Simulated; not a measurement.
# Zr3Ag: the cost of one run

Computed with an electronic-structure code (DFT PBEsol, scalar-relativistic, plane waves, PAW, unless a step's input says otherwise).

**1. The starting structure**

The structure is cubic, space group Pm-3m (No. 221). Conventional cell: a = 4.416 Å, b = 4.416 Å, c = 4.416 Å, α = 90.00°, β = 90.00°, γ = 90.00°. Zr (site symmetry 4/mmm) has 8 Zr at 3.12 Å and 4 Ag at 3.12 Å as nearest neighbours. Ag (site symmetry m-3m) is surrounded by 12 Zr at 3.12 Å.

Coordinates:

```cif
data_structure
_symmetry_space_group_name_H-M 'P 1'
_symmetry_Int_Tables_number 1
_cell_length_a 4.4165
_cell_length_b 4.4165
_cell_length_c 4.4165
_cell_angle_alpha 90.000
_cell_angle_beta 90.000
_cell_angle_gamma 90.000
_cell_volume 86.15
loop_
_atom_site_label
_atom_site_type_symbol
_atom_site_fract_x
_atom_site_fract_y
_atom_site_fract_z
_atom_site_occupancy
Zr1 Zr 0.50000 0.50000 0.00000 1
Zr2 Zr 0.00000 0.50000 0.50000 1
Zr3 Zr 0.50000 0.00000 0.50000 1
Ag1 Ag 0.00000 0.00000 0.00000 1
```

The structure comes from the Materials Project (structure only).

**2. A distortion of lower symmetry**

What differs from the listed cell: strain xx, yy, zz, yz, xz, xy = +4.3, +4.6, +4.7, +0.0, -1.0, +0.0 %.

Contents of input.yaml:

```yaml
crystal:
  lattice:
    - [4.6085683676, 0.0, -0.04416495]
    - [0.0, 4.6197420999, 0.0]
    - [-0.04416495, 0.0, 4.6234519557]
  atoms:
    - { symbol: Zr, position: [0.5, 0.5, 0.0] }
    - { symbol: Zr, position: [0.0, 0.5, 0.5] }
    - { symbol: Zr, position: [0.5, 0.0, 0.5] }
    - { symbol: Ag, position: [0.0, 0.0, 0.0] }
basis:
  ecutwfc: 420
kpoints:
  mp_grid: { grid: [8, 8, 8] }
hamiltonian:
  xc: pbesol
scf:
  occupations: { method: gaussian, width: 0.1 }
output:
  forces: true
  stress: true
  eigenvalues: true
  populations: true
```

Run with:

```sh
> dft run input.yaml --threads 1 --pin off --max-ram 1331MiB --backend cpu --events-out ev --progress --plain --runs-dir out
```

**Question.** How long does this run take on 1 thread of an x86-64 CPU, shared host, and how much memory does it need?

About 62 s, with a peak of 0.63 GiB.
